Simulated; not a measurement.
# NaCl: one candidate structure, part 2 of 3

Where does NaCl go from the start given, random cell with space group Pnnm (No. 58)?

DFT PBE, scalar-relativistic, plane waves, PAW. The steps go on from the part before.

### 3 Relaxing cell and atoms

input.yaml

```yaml
crystal:
  lattice:
    - [2.3631316342, -4.1966351986, 0.0]
    - [2.3631316342, 4.1966351986, 0.0]
    - [0.0, 0.0, 5.6645570957]
  atoms:
    - { symbol: Na, position: [0.6652058786, 0.3347941214, 0.25] }
    - { symbol: Na, position: [0.3347941214, 0.6652058786, 0.75] }
    - { symbol: Cl, position: [0.6642554761, 0.3357445239, 0.75] }
    - { symbol: Cl, position: [0.3357445239, 0.6642554761, 0.25] }
basis:
  ecutwfc: 420
kpoints:
  mp_grid: { grid: [6, 6, 4] }
hamiltonian:
  xc: pbe
scf:
  occupations: { method: gaussian, width: 0.02 }
output:
  forces: true
  stress: true
  eigenvalues: true
relax:
  adjacent_minimum: "off"
  f_tol: 0.01
  max_steps: 80
  cell: { stress_tol: 0.05 }
```

Command:

```bash
$ dft run input.yaml --threads 1 --pin off --max-ram 2560MiB --backend cpu --events-out ev --progress --plain --runs-dir out
```

Log:

```text
Warning: RAYON_NUM_THREADS=1 ignored (pool sized by the plan → 1); use --threads N
Engine: dft, aarch64-unknown-linux-gnu
Pseudopotentials: kind: paw
Pseudopotential: Na, paw, valence charge 9, recommended cutoff 420 eV (normal), Na.paw
Pseudopotential: Cl, paw, valence charge 7, recommended cutoff 420 eV (normal), Cl.paw
Functional definition: PBE
  parameter kappa = 0.804
  parameter beta = 0.06672455060314922
  exchange = pbe_x(kappa = kappa, mu = beta*pi^2/3)
  correlation = pbe_c(beta = beta)
Crystal: 4 atoms, lattice volume = 112.353 Å³
Basis set: ecut = 420 eV, 2211 PW (Γ), exchange–correlation on 72×72×80 points (8 copies of the dense FFT grid, shifted against one another)
Bands: 20, of which v1, the nominal top of the filled ones, is band 16 counted from 1 (15 counted from 0)
Symmetry: 8 space group operations
Space group: Cmcm (ITA 63), of the structure as read, at distance tolerance 4.8e-5 Å
k-points: 39 of 144
Non-local potential: Na, projectors of the file, l = 0: 3, l = 1: 2, l = 2: 1
Non-local potential: Cl, projectors of the file, l = 0: 2, l = 1: 2, l = 2: 2
PAW form: soft (Blöchl's): semilocal exchange-correlation on the pseudo side does not see the compensation charge
PAW one-centre angular grid: Na, 110 points (default); XC on 64 Gauss nodes
PAW one-centre angular grid: Cl, 110 points (default); XC on 64 Gauss nodes
Initial density: superposition of atomic densities (neutral atoms: chi_scale 0, normalization atom), corrected by the library's trained network
Initial wavefunctions: pseudopotential atomic-orbital guess
Functional: x = pbe(κ = 0.804, μ = 0.2195149727645171), c = pbe(β = 0.06672455060314922)
SCF iter   1: F=—  HF=-5138.988825 eV  |F-HF|=—  |Δ(HF+E_count)|=         —  Δρ=5.40e-4  dr2=2.71e-4  ethr=1.77e-3  ⟨swp⟩=6.1  Hψ=3510  notcnv=0
preconditioner: auto → Resta (q_TF=auto, 2.213 Å⁻¹)  ε∞=1.9  [insulator: Δε(μ)=4.732 eV  Ē_g=19.140 eV  σ=0.020 eV  W_gap=1.00  n_scr=20 (ndim 8)  ℏωp=18.5 eV  f_vac=0.221  D(μ)=0.00/eV (n_scr^D=0)  ε∞_Penn≈1.9]
SCF iter   2: F=—  HF=-5138.985908 eV  |F-HF|=—  |Δ(HF+E_count)|=   2.92e-3  Δρ=3.39e-4  dr2=1.10e-4  ethr=8.46e-7  ⟨swp⟩=3.1  Hψ=2000  notcnv=0
SCF iter   3: F=—  HF=-5138.985901 eV  |F-HF|=—  |Δ(HF+E_count)|=   7.21e-6  Δρ=1.89e-4  dr2=3.71e-5  ethr=3.43e-7  ⟨swp⟩=2.0  Hψ=1181  notcnv=0
SCF iter   4: F=—  HF=-5138.985723 eV  |F-HF|=—  |Δ(HF+E_count)|=   1.78e-4  Δρ=6.49e-5  dr2=6.53e-6  ethr=1.16e-7  ⟨swp⟩=2.0  Hψ=1326  notcnv=0
SCF iter   5: F=—  HF=-5138.985732 eV  |F-HF|=—  |Δ(HF+E_count)|=   9.09e-6  Δρ=7.99e-5  dr2=5.26e-6  ethr=2.04e-8  ⟨swp⟩=2.0  Hψ=1012  notcnv=0
SCF iter   6: F=—  HF=-5138.985731 eV  |F-HF|=—  |Δ(HF+E_count)|=   1.30e-6  Δρ=4.17e-5  dr2=1.31e-6  ethr=1.64e-8  ⟨swp⟩=2.0  Hψ=1028  notcnv=0
SCF iter   7: F=-5138.985730 eV  HF=-5138.985730 eV  |F-HF|=4.19e-8  |Δ(HF+E_count)|=   4.31e-7  Δρ=8.88e-6  dr2=6.43e-8  ethr=3.13e-10  ⟨swp⟩=2.9  Hψ=3122  notcnv=0
SCF 1 converged in 7 iterations: F = -5138.985730 eV  dr2 = 6.43e-8
relax step   1: F+E_penalty+E_count = -5138.98573004 eV  Δ(F+E_penalty+E_count) = +0.000e0 eV  max|allowed force component| = 8.522e-4 eV/Å  Δτ_max = 0.0000 Å  P = -0.067 GPa  Ω = 112.353 Å³  (7 SCF iters, dr2 threshold 1.00e-7 eV, accepted)
Crystal: 4 atoms, lattice volume = 112.102 Å³
Basis set: ecut = 420 eV, 2201 PW (Γ), exchange–correlation on 72×72×80 points (8 copies of the dense FFT grid, shifted against one another)
Initial density: handed on by an earlier stage of this run
Initial wavefunctions: those handed on with the density
iter 1 solved again at ethr=1.11e-7 eV; its pass at ethr=3.10e-3 eV (dr2=3.57e-5 eV) is discarded
SCF iter   1: F=—  HF=-5138.986117 eV  |F-HF|=—  |Δ(HF+E_count)|=         —  Δρ=1.84e-4  dr2=2.72e-5  ethr=1.11e-7  ⟨swp⟩=2.0  Hψ=4274  notcnv=0
preconditioner: auto → Resta (q_TF=auto, 2.214 Å⁻¹)  ε∞=1.9  [insulator: Δε(μ)=4.737 eV  Ē_g=19.147 eV  σ=0.020 eV  W_gap=1.00  n_scr=20 (ndim 8)  ℏωp=18.6 eV  f_vac=0.222  D(μ)=0.00/eV (n_scr^D=0)  ε∞_Penn≈1.9]
SCF iter   2: F=—  HF=-5138.985904 eV  |F-HF|=—  |Δ(HF+E_count)|=   2.13e-4  Δρ=9.04e-5  dr2=6.91e-6  ethr=8.51e-8  ⟨swp⟩=2.0  Hψ=1314  notcnv=0
SCF iter   3: F=—  HF=-5138.985902 eV  |F-HF|=—  |Δ(HF+E_count)|=   1.63e-6  Δρ=1.09e-5  dr2=2.08e-7  ethr=2.16e-8  ⟨swp⟩=2.6  Hψ=1253  notcnv=0
SCF iter   4: F=-5138.985902 eV  HF=-5138.985902 eV  |F-HF|=1.90e-8  |Δ(HF+E_count)|=   6.95e-8  Δρ=3.47e-6  dr2=1.80e-8  ethr=9.95e-11  ⟨swp⟩=5.1  Hψ=3542  notcnv=0
SCF 2 converged in 4 iterations: F = -5138.985902 eV  dr2 = 1.80e-8
relax step   2: F+E_penalty+E_count = -5138.98590197 eV  Δ(F+E_penalty+E_count) = -1.719e-4 eV  max|allowed force component| = 1.447e-3 eV/Å  Δτ_max = 0.0016 Å  P = -0.023 GPa  Ω = 112.102 Å³  energy of the carried Pulay correction = +4.407e-6 eV  (4 SCF iters, dr2 threshold 3.18e-8 eV, accepted)
Crystal: 4 atoms, lattice volume = 111.785 Å³
iter 1 solved again at ethr=5.46e-7 eV; its pass at ethr=3.10e-3 eV (dr2=1.75e-4 eV) is discarded
SCF iter   1: F=—  HF=-5138.986302 eV  |F-HF|=—  |Δ(HF+E_count)|=         —  Δρ=3.93e-4  dr2=1.33e-4  ethr=5.46e-7  ⟨swp⟩=2.5  Hψ=4407  notcnv=0
preconditioner: auto → Resta (q_TF=auto, 2.215 Å⁻¹)  ε∞=1.9  [insulator: Δε(μ)=4.743 eV  Ē_g=19.156 eV  σ=0.020 eV  W_gap=1.00  n_scr=20 (ndim 8)  ℏωp=18.6 eV  f_vac=0.223  D(μ)=0.00/eV (n_scr^D=0)  ε∞_Penn≈1.9]
SCF iter   2: F=—  HF=-5138.986287 eV  |F-HF|=—  |Δ(HF+E_count)|=   1.53e-5  Δρ=1.70e-4  dr2=1.90e-5  ethr=4.16e-7  ⟨swp⟩=2.0  Hψ=1014  notcnv=0
SCF iter   3: F=—  HF=-5138.986093 eV  |F-HF|=—  |Δ(HF+E_count)|=   1.94e-4  Δρ=5.23e-5  dr2=2.74e-6  ethr=5.95e-8  ⟨swp⟩=2.0  Hψ=1270  notcnv=0
SCF iter   4: F=—  HF=-5138.986093 eV  |F-HF|=—  |Δ(HF+E_count)|=   3.98e-7  Δρ=1.71e-5  dr2=1.82e-7  ethr=8.55e-9  ⟨swp⟩=2.0  Hψ=1290  notcnv=0
SCF iter   5: F=—  HF=-5138.986093 eV  |F-HF|=—  |Δ(HF+E_count)|=   3.15e-8  Δρ=4.65e-6  dr2=1.51e-8  ethr=5.69e-10  ⟨swp⟩=2.2  Hψ=1297  notcnv=0
SCF iter   6: F=-5138.986093 eV  HF=-5138.986093 eV  |F-HF|=3.43e-10  |Δ(HF+E_count)|=   1.91e-8  Δρ=1.23e-6  dr2=8.77e-10  ethr=3.30e-11  ⟨swp⟩=5.0  Hψ=3117  notcnv=0
SCF 3 converged in 6 iterations: F = -5138.986093 eV  dr2 = 8.77e-10
relax step   3: F+E_penalty+E_count = -5138.98609265 eV  Δ(F+E_penalty+E_count) = -1.907e-4 eV  max|allowed force component| = 3.725e-3 eV/Å  Δτ_max = 0.0105 Å  P = +0.035 GPa  Ω = 111.785 Å³  energy of the carried Pulay correction = +9.902e-6 eV  (6 SCF iters, dr2 threshold 1.06e-8 eV, accepted)
Crystal: 4 atoms, lattice volume = 111.494 Å³
Basis set: ecut = 420 eV, 2197 PW (Γ), exchange–correlation on 72×72×80 points (8 copies of the dense FFT grid, shifted against one another)
iter 1 solved again at ethr=1.38e-5 eV; its pass at ethr=3.10e-3 eV (dr2=4.43e-3 eV) is discarded
SCF iter   1: F=—  HF=-5138.987944 eV  |F-HF|=—  |Δ(HF+E_count)|=         —  Δρ=2.55e-3  dr2=4.45e-3  ethr=1.38e-5  ⟨swp⟩=1.3  Hψ=4451  notcnv=0
preconditioner: auto → Resta (q_TF=auto, 2.216 Å⁻¹)  ε∞=1.9  [insulator: Δε(μ)=4.749 eV  Ē_g=19.165 eV  σ=0.020 eV  W_gap=1.00  n_scr=20 (ndim 8)  ℏωp=18.6 eV  f_vac=0.221  D(μ)=0.00/eV (n_scr^D=0)  ε∞_Penn≈1.9]
SCF iter   2: F=—  HF=-5138.986459 eV  |F-HF|=—  |Δ(HF+E_count)|=   1.48e-3  Δρ=1.24e-3  dr2=1.01e-3  ethr=1.38e-5  ⟨swp⟩=3.0  Hψ=1441  notcnv=0
SCF iter   3: F=—  HF=-5138.986065 eV  |F-HF|=—  |Δ(HF+E_count)|=   3.95e-4  Δρ=8.56e-5  dr2=5.77e-6  ethr=3.17e-6  ⟨swp⟩=2.0  Hψ=1456  notcnv=0
SCF iter   4: F=—  HF=-5138.985841 eV  |F-HF|=—  |Δ(HF+E_count)|=   2.24e-4  Δρ=2.28e-5  dr2=3.31e-7  ethr=1.80e-8  ⟨swp⟩=2.0  Hψ=1404  notcnv=0
SCF iter   5: F=-5138.985841 eV  HF=-5138.985841 eV  |F-HF|=1.14e-8  |Δ(HF+E_count)|=   5.31e-7  Δρ=2.33e-6  dr2=7.94e-9  ethr=3.60e-11  ⟨swp⟩=3.2  Hψ=3423  notcnv=0
SCF 4 converged in 5 iterations: F = -5138.985841 eV  dr2 = 7.94e-9
relax step   4: F+E_penalty+E_count = -5138.98584123 eV  Δ(F+E_penalty+E_count) = +2.514e-4 eV  max|allowed force component| = 1.588e-2 eV/Å  Δτ_max = 0.0247 Å  P = +0.088 GPa  Ω = 111.494 Å³  energy of the carried Pulay correction = +1.485e-5 eV  (5 SCF iters, dr2 threshold 1.15e-8 eV, rejected (line search))
Crystal: 4 atoms, lattice volume = 111.955 Å³
Basis set: ecut = 420 eV, 2209 PW (Γ), exchange–correlation on 72×72×80 points (8 copies of the dense FFT grid, shifted against one another)
iter 1 solved again at ethr=8.81e-6 eV; its pass at ethr=3.10e-3 eV (dr2=2.82e-3 eV) is discarded
SCF iter   1: F=—  HF=-5138.987595 eV  |F-HF|=—  |Δ(HF+E_count)|=         —  Δρ=1.95e-3  dr2=2.73e-3  ethr=8.81e-6  ⟨swp⟩=2.0  Hψ=4461  notcnv=0
preconditioner: auto → Resta (q_TF=auto, 2.214 Å⁻¹)  ε∞=1.9  [insulator: Δε(μ)=4.745 eV  Ē_g=19.145 eV  σ=0.020 eV  W_gap=1.00  n_scr=20 (ndim 8)  ℏωp=18.6 eV  f_vac=0.224  D(μ)=0.00/eV (n_scr^D=0)  ε∞_Penn≈1.9]
SCF iter   2: F=—  HF=-5138.986680 eV  |F-HF|=—  |Δ(HF+E_count)|=   9.15e-4  Δρ=9.45e-4  dr2=5.99e-4  ethr=8.53e-6  ⟨swp⟩=2.9  Hψ=1389  notcnv=0
SCF iter   3: F=—  HF=-5138.986446 eV  |F-HF|=—  |Δ(HF+E_count)|=   2.34e-4  Δρ=7.62e-5  dr2=5.06e-6  ethr=1.87e-6  ⟨swp⟩=2.0  Hψ=1314  notcnv=0
SCF iter   4: F=—  HF=-5138.986243 eV  |F-HF|=—  |Δ(HF+E_count)|=   2.02e-4  Δρ=2.05e-5  dr2=3.56e-7  ethr=1.58e-8  ⟨swp⟩=2.0  Hψ=1404  notcnv=0
SCF iter   5: F=—  HF=-5138.986243 eV  |F-HF|=—  |Δ(HF+E_count)|=   8.84e-8  Δρ=6.20e-6  dr2=4.43e-8  ethr=1.11e-9  ⟨swp⟩=2.9  Hψ=1397  notcnv=0
SCF iter   6: F=—  HF=-5138.986243 eV  |F-HF|=—  |Δ(HF+E_count)|=   4.31e-9  Δρ=1.03e-6  dr2=1.34e-9  ethr=1.38e-10  ⟨swp⟩=2.0  Hψ=1326  notcnv=0
SCF iter   7: F=—  HF=-5138.986243 eV  |F-HF|=—  |Δ(HF+E_count)|=   3.62e-9  Δρ=1.90e-7  dr2=7.55e-11  ethr=4.18e-12  ⟨swp⟩=2.0  Hψ=1030  notcnv=0
SCF iter   8: F=-5138.986243 eV  HF=-5138.986243 eV  |F-HF|=2.73e-12  |Δ(HF+E_count)|=  1.96e-10  Δρ=6.28e-8  dr2=2.58e-12  ethr=1.00e-12  ⟨swp⟩=4.0  Hψ=2452  notcnv=0
SCF 5 converged in 8 iterations: F = -5138.986243 eV  dr2 = 2.58e-12
relax step   5: F+E_penalty+E_count = -5138.98624303 eV  Δ(F+E_penalty+E_count) = -1.504e-4 eV  max|allowed force component| = 9.970e-4 eV/Å  Δτ_max = 0.0059 Å  P = +0.008 GPa  Ω = 111.955 Å³  energy of the carried Pulay correction = +6.774e-6 eV  (8 SCF iters, accepted)
Crystal: 4 atoms, lattice volume = 112.008 Å³
Basis set: ecut = 420 eV, 2221 PW (Γ), exchange–correlation on 72×72×80 points (8 copies of the dense FFT grid, shifted against one another)
iter 1 solved again at ethr=9.14e-7 eV; its pass at ethr=3.10e-3 eV (dr2=2.93e-4 eV) is discarded
SCF iter   1: F=—  HF=-5138.986558 eV  |F-HF|=—  |Δ(HF+E_count)|=         —  Δρ=5.79e-4  dr2=2.05e-4  ethr=9.14e-7  ⟨swp⟩=2.1  Hψ=4358  notcnv=0
preconditioner: auto → Resta (q_TF=auto, 2.214 Å⁻¹)  ε∞=1.9  [insulator: Δε(μ)=4.742 eV  Ē_g=19.147 eV  σ=0.020 eV  W_gap=1.00  n_scr=20 (ndim 8)  ℏωp=18.6 eV  f_vac=0.223  D(μ)=0.00/eV (n_scr^D=0)  ε∞_Penn≈1.9]
SCF iter   2: F=—  HF=-5138.986508 eV  |F-HF|=—  |Δ(HF+E_count)|=   5.00e-5  Δρ=2.85e-4  dr2=5.15e-5  ethr=6.41e-7  ⟨swp⟩=1.2  Hψ=845  notcnv=0
SCF iter   3: F=—  HF=-5138.986298 eV  |F-HF|=—  |Δ(HF+E_count)|=   2.10e-4  Δρ=2.37e-5  dr2=5.30e-7  ethr=1.61e-7  ⟨swp⟩=2.0  Hψ=1290  notcnv=0
SCF iter   4: F=—  HF=-5138.986295 eV  |F-HF|=—  |Δ(HF+E_count)|=   3.08e-6  Δρ=7.39e-6  dr2=4.28e-8  ethr=1.66e-9  ⟨swp⟩=2.0  Hψ=1014  notcnv=0
SCF iter   5: F=—  HF=-5138.986295 eV  |F-HF|=—  |Δ(HF+E_count)|=   1.04e-7  Δρ=1.36e-6  dr2=2.07e-9  ethr=1.34e-10  ⟨swp⟩=2.7  Hψ=1234  notcnv=0
SCF iter   6: F=—  HF=-5138.986295 eV  |F-HF|=—  |Δ(HF+E_count)|=  9.37e-10  Δρ=3.56e-7  dr2=1.56e-10  ethr=6.46e-12  ⟨swp⟩=2.0  Hψ=1014  notcnv=0
SCF iter   7: F=-5138.986295 eV  HF=-5138.986295 eV  |F-HF|=7.28e-12  |Δ(HF+E_count)|=  1.16e-10  Δρ=9.66e-8  dr2=1.12e-11  ethr=1.00e-12  ⟨swp⟩=4.0  Hψ=2722  notcnv=0
SCF 6 converged in 7 iterations: F = -5138.986295 eV  dr2 = 1.12e-11
relax step   6: F+E_penalty+E_count = -5138.98629528 eV  Δ(F+E_penalty+E_count) = -5.226e-5 eV  max|allowed force component| = 3.289e-4 eV/Å  Δτ_max = 0.0057 Å  P = -0.000 GPa  Ω = 112.008 Å³  energy of the carried Pulay correction = +5.721e-6 eV  (7 SCF iters, accepted)
Basis set: ecut = 420 eV, 2221 PW (Γ), exchange–correlation on 64×64×80 points (8 copies of the dense FFT grid, shifted against one another)
Initial wavefunctions: pseudopotential atomic-orbital guess (no wavefunctions were taken with the density)
iter 1 solved again at ethr=4.90e-7 eV; its pass at ethr=3.10e-3 eV (dr2=1.57e-4 eV) is discarded
SCF iter   1: F=—  HF=-5138.984951 eV  |F-HF|=—  |Δ(HF+E_count)|=         —  Δρ=1.43e-4  dr2=7.53e-7  ethr=4.90e-7  ⟨swp⟩=3.1  Hψ=5521  notcnv=0
preconditioner: auto → Resta (q_TF=auto, 2.214 Å⁻¹)  ε∞=1.9  [insulator: Δε(μ)=4.740 eV  Ē_g=19.146 eV  σ=0.020 eV  W_gap=1.00  n_scr=20 (ndim 8)  ℏωp=18.6 eV  f_vac=0.223  D(μ)=0.00/eV (n_scr^D=0)  ε∞_Penn≈1.9]
SCF iter   2: F=—  HF=-5138.985755 eV  |F-HF|=—  |Δ(HF+E_count)|=   8.04e-4  Δρ=7.23e-5  dr2=2.48e-7  ethr=2.35e-9  ⟨swp⟩=3.0  Hψ=1625  notcnv=0
SCF iter   3: F=—  HF=-5138.986147 eV  |F-HF|=—  |Δ(HF+E_count)|=   3.92e-4  Δρ=3.57e-5  dr2=4.17e-8  ethr=7.76e-10  ⟨swp⟩=2.6  Hψ=1318  notcnv=0
SCF iter   4: F=—  HF=-5138.986283 eV  |F-HF|=—  |Δ(HF+E_count)|=   1.36e-4  Δρ=1.86e-6  dr2=2.88e-9  ethr=1.30e-10  ⟨swp⟩=2.0  Hψ=1320  notcnv=0
SCF iter   5: F=—  HF=-5138.986283 eV  |F-HF|=—  |Δ(HF+E_count)|=   1.50e-7  Δρ=5.25e-7  dr2=1.86e-10  ethr=9.01e-12  ⟨swp⟩=2.0  Hψ=1087  notcnv=0
SCF iter   6: F=-5138.986283 eV  HF=-5138.986283 eV  |F-HF|=1.30e-10  |Δ(HF+E_count)|=   2.66e-9  Δρ=1.12e-7  dr2=7.52e-12  ethr=1.00e-12  ⟨swp⟩=4.2  Hψ=2756  notcnv=0
SCF 7 converged in 6 iterations: F = -5138.986283 eV  dr2 = 7.52e-12
relax step   7: F+E_penalty+E_count = -5138.98628307 eV  Δ(F+E_penalty+E_count) = +1.221e-5 eV  max|allowed force component| = 3.225e-4 eV/Å  Δτ_max = 0.0000 Å  P = -0.000 GPa  Ω = 112.008 Å³  stress off target by 1.39e-3 GPa  SCF on the basis re-selected at this cell (its energy is not comparable with the rows above)  (6 SCF iters)
basis re-selected at this cell: Δ(F+E_penalty+E_count) = +1.221e-5 eV, ΔP = +0.000 GPa vs the last step (what re-selecting the basis moved, of the pressure what is left beyond the Pulay correction that the steps carried, after the strain that the cell walked since its last selection, with what the two solves' SCF thresholds leave and, on support functions, any second-order correction that the steps lacked; it is no measure of the basis error at this ecutwfc). The dense FFT grid was sized anew with the basis: this SCF ran on 32×32×40 points, the steps before it on 36×36×40, so part of this shift can come from that change (see relax.cell in the input reference). This SCF's stress stands 1.39e-3 GPa from its target on what of the cell is left free (relax.cell.stress_tol is 5.00e-2 GPa) and its largest allowed force component is 3.23e-4 eV/Å (relax.f_tol is 1.00e-2 eV/Å): within both
SCF converged after 6 iterations
Free energy (F): -5138.986283 eV
Harris-Foulkes:  -5138.986283 eV  (|F-HF|=1.30e-10)
Internal energy: -5138.986283 eV  (E = F + TS)
E sigma→0 (E₀):  -5138.986283 eV
Fermi energy:    1.964678 eV
--- Per-component energies (eV) ---
  E_band       = -518.199606
  E_kinetic    = 565.413478
  E_local      = -3455.850169  (includes V_loc(G=0)·N_el)
  E_nonlocal   = 287.093036
  E_hartree    = 1252.441680
  E_xc         = -293.763169
  E_vxc        = -346.165670  (∫ρ·V_xc dr)
  E_paw        = -1845.078907  (= ΣΔE_a)
  E_vpaw       = -73.573824  (= ΣTr[D̂ρ^β])
  E_aug_tail   = 0.000128  (compensation charges beyond the density's cutoff)
  E_ewald      = -1649.242361
  E_smearing   = -0.000000  (= −TS)
  E_closure    = 0.000000  (closes the sum)
  Σ components = -5138.986283   (vs F -5138.986283, Δ=0.00e0)
--- Forces (eV/Å), atoms counted from 1 ---
  atom   1  Na     0.00000000    -0.00008009     0.00000000
  atom   2  Na     0.00000000     0.00008009     0.00000000
  atom   3  Cl     0.00000000    -0.00032254     0.00000000
  atom   4  Cl     0.00000000     0.00032254     0.00000000
  max |Σ_I F_I| component: 0.00e0 eV/Å
--- Stress (GPa, compression-positive) ---
       -0.001391       0.000000       0.000000
        0.000000       0.000033       0.000000
        0.000000       0.000000       0.000709
  P = ⅓ Tr σ = -0.0002 GPa (-0.002 kbar)
--- Band table (eV; the first three rows and the last of 39) ---
  k-point 0: bands = ["-49.4258", "-49.4249", "-21.3497", "-21.3497", "-21.3484", "-21.3432", "-21.3431", "-21.3314", "-12.8826", "-12.5668", "-1.7933", "-1.1368", "-1.1364", "-0.7025", "-0.7023", "-0.4060", "4.3354", "7.1227", "9.2634", "9.2649"]
  k-point 1: bands = ["-49.4256", "-49.4250", "-21.3487", "-21.3487", "-21.3469", "-21.3441", "-21.3441", "-21.3349", "-12.8308", "-12.6070", "-1.6826", "-1.0763", "-1.0759", "-0.7692", "-0.7691", "-0.7392", "4.8940", "7.0051", "9.0241", "9.0249"]
  k-point 2: bands = ["-49.4253", "-49.4253", "-21.3464", "-21.3464", "-21.3464", "-21.3464", "-21.3419", "-21.3419", "-12.7131", "-12.7131", "-1.3111", "-1.3111", "-0.9258", "-0.9258", "-0.9257", "-0.9257", "6.0818", "6.0818", "9.1677", "9.1677"]
  k-point 38: bands = ["-49.4253", "-49.4253", "-21.3579", "-21.3579", "-21.3472", "-21.3472", "-21.3356", "-21.3356", "-12.6631", "-12.6631", "-1.8879", "-1.8879", "-1.0087", "-1.0087", "-0.6460", "-0.6460", "6.8712", "6.8712", "9.1978", "9.1978"]
--- Relaxed structure (6 steps of the walk, 5 accepted, 1 SCFs on fresh bases) ---
  F+E_penalty+E_count = -5138.98628307 eV   max|allowed force component| = 3.225e-4 eV/Å   (the final SCF, on the basis selected at the relaxed cell)
  cell:  # Å, volume = 112.0076 Å³
    - [2.3908291976054836, -4.141352322246179, 0.0]
    - [2.3908291976054836, 4.141352322246179, 0.0]
    - [0.0, 0.0, 5.656228526351399]
  atoms:
    - { symbol: Na, position: [0.666673465413317, 0.33332653458668304, 0.24999999999999997] }
    - { symbol: Na, position: [0.33332653458668304, 0.666673465413317, 0.75] }
    - { symbol: Cl, position: [0.6666357890620072, 0.33336421093799284, 0.75] }
    - { symbol: Cl, position: [0.33336421093799284, 0.6666357890620072, 0.24999999999999997] }
```

It took 33 s on 1 thread of Arm Neoverse V2, shared host; peak memory 0.39 GiB.

Step by step:

```
step  energy from step 1 (eV/cell)  largest force component (eV/Å)  pressure (GPa)  volume (Å³)
   1                        0.0000                          0.0009           -0.07       112.35
   2                       -0.0002                          0.0014           -0.02       112.10
   3                       -0.0004                          0.0037            0.04       111.78
   4                       -0.0001                          0.0159            0.09       111.49
   5                       -0.0005                          0.0010            0.01       111.96
   6                       -0.0006                          0.0003            0.00       112.01
   7                       -0.0006                          0.0003            0.00       112.01
```

Step 1 is the start. Step 7 repeats the geometry before it on a plane-wave basis chosen anew for that cell, so its energy need not be comparable with the rows above. Step 4 was tried and not accepted.

Lengths and angles in the start's conventional setting:

|  | before | after | change |
| --- | --- | --- | --- |
| a (Å) | 4.726 | 4.782 | +1.2 % |
| b (Å) | 8.393 | 8.283 | -1.3 % |
| c (Å) | 5.665 | 5.656 | -0.1 % |
| volume (Å³/atom) | 28.09 | 28.00 | -0.3 % |
| shortest distance (Å) | 2.763 | 2.761 | -0.1 % |
| space group (0.01 Å) | Cmcm | P6_3/mmc | changed |

(Part 2 of 3 ends here.)
